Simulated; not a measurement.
# BaIn4: the cost of one run

Program: an electronic-structure code. Level of theory: DFT PBE, scalar-relativistic, plane waves, PAW. These are calculated values, not measurements.

1 further run of the same task is left out (it didn't finish).

### Step 1. Starting point

The structure is tetragonal, space group I4/mmm (No. 139). The conventional cell has a = 5.030 Å, b = 5.030 Å, c = 12.068 Å, α = 90.00°, β = 90.00°, γ = 90.00°. Ba (site symmetry 4/mmm) has 16 In at 3.83 to 3.93 Å as nearest neighbours. Around In (site symmetry -4m2) lie 4 In at 2.98 Å. Around In (site symmetry 4mm) lie 5 In at 2.84 to 2.98 Å.

Coordinates:

```
CELL_PARAMETERS angstrom
-2.51484 2.51484 6.03384
2.51484 -2.51484 6.03384
2.51484 2.51484 -6.03384
ATOMIC_POSITIONS crystal
Ba 0.00000 0.00000 0.00000
In 0.75000 0.25000 0.50000
In 0.61779 0.61779 0.00000
In 0.38221 0.38221 0.00000
In 0.25000 0.75000 0.50000
```

The structure comes from the Materials Project (structure only).

(A quick probe on a coarse mesh, which set the mesh and smearing, is not shown.)

### Step 3. Relaxing cell and atoms

input.yaml

```yaml
crystal:
  lattice:
    - [-2.5148387134, 2.5148387134, 6.0338380089]
    - [2.5148387134, -2.5148387134, 6.0338380089]
    - [2.5148387134, 2.5148387134, -6.0338380089]
  atoms:
    - { symbol: Ba, position: [0.0, 0.0, 0.0] }
    - { symbol: In, position: [0.75, 0.25, 0.5] }
    - { symbol: In, position: [0.61779408, 0.61779408, 0.0] }
    - { symbol: In, position: [0.38220592, 0.38220592, 0.0] }
    - { symbol: In, position: [0.25, 0.75, 0.5] }
basis:
  ecutwfc: 420
kpoints:
  mp_grid: { grid: [10, 10, 10] }
hamiltonian:
  xc: pbe
scf:
  occupations: { method: gaussian, width: 0.1 }
output:
  forces: true
  stress: true
  eigenvalues: true
relax:
  adjacent_minimum: "off"
  f_tol: 0.005
  max_steps: 80
  cell: { stress_tol: 0.05 }
```

The run is started by

```
> dft run input.yaml --threads 1 --pin off --max-ram 2560MiB --backend cpu --events-out ev --progress --plain --runs-dir out
```

What time and memory should one allow on 1 thread of Arm Neoverse V2, shared host?

About 2.8 min, with a peak of 0.73 GiB.
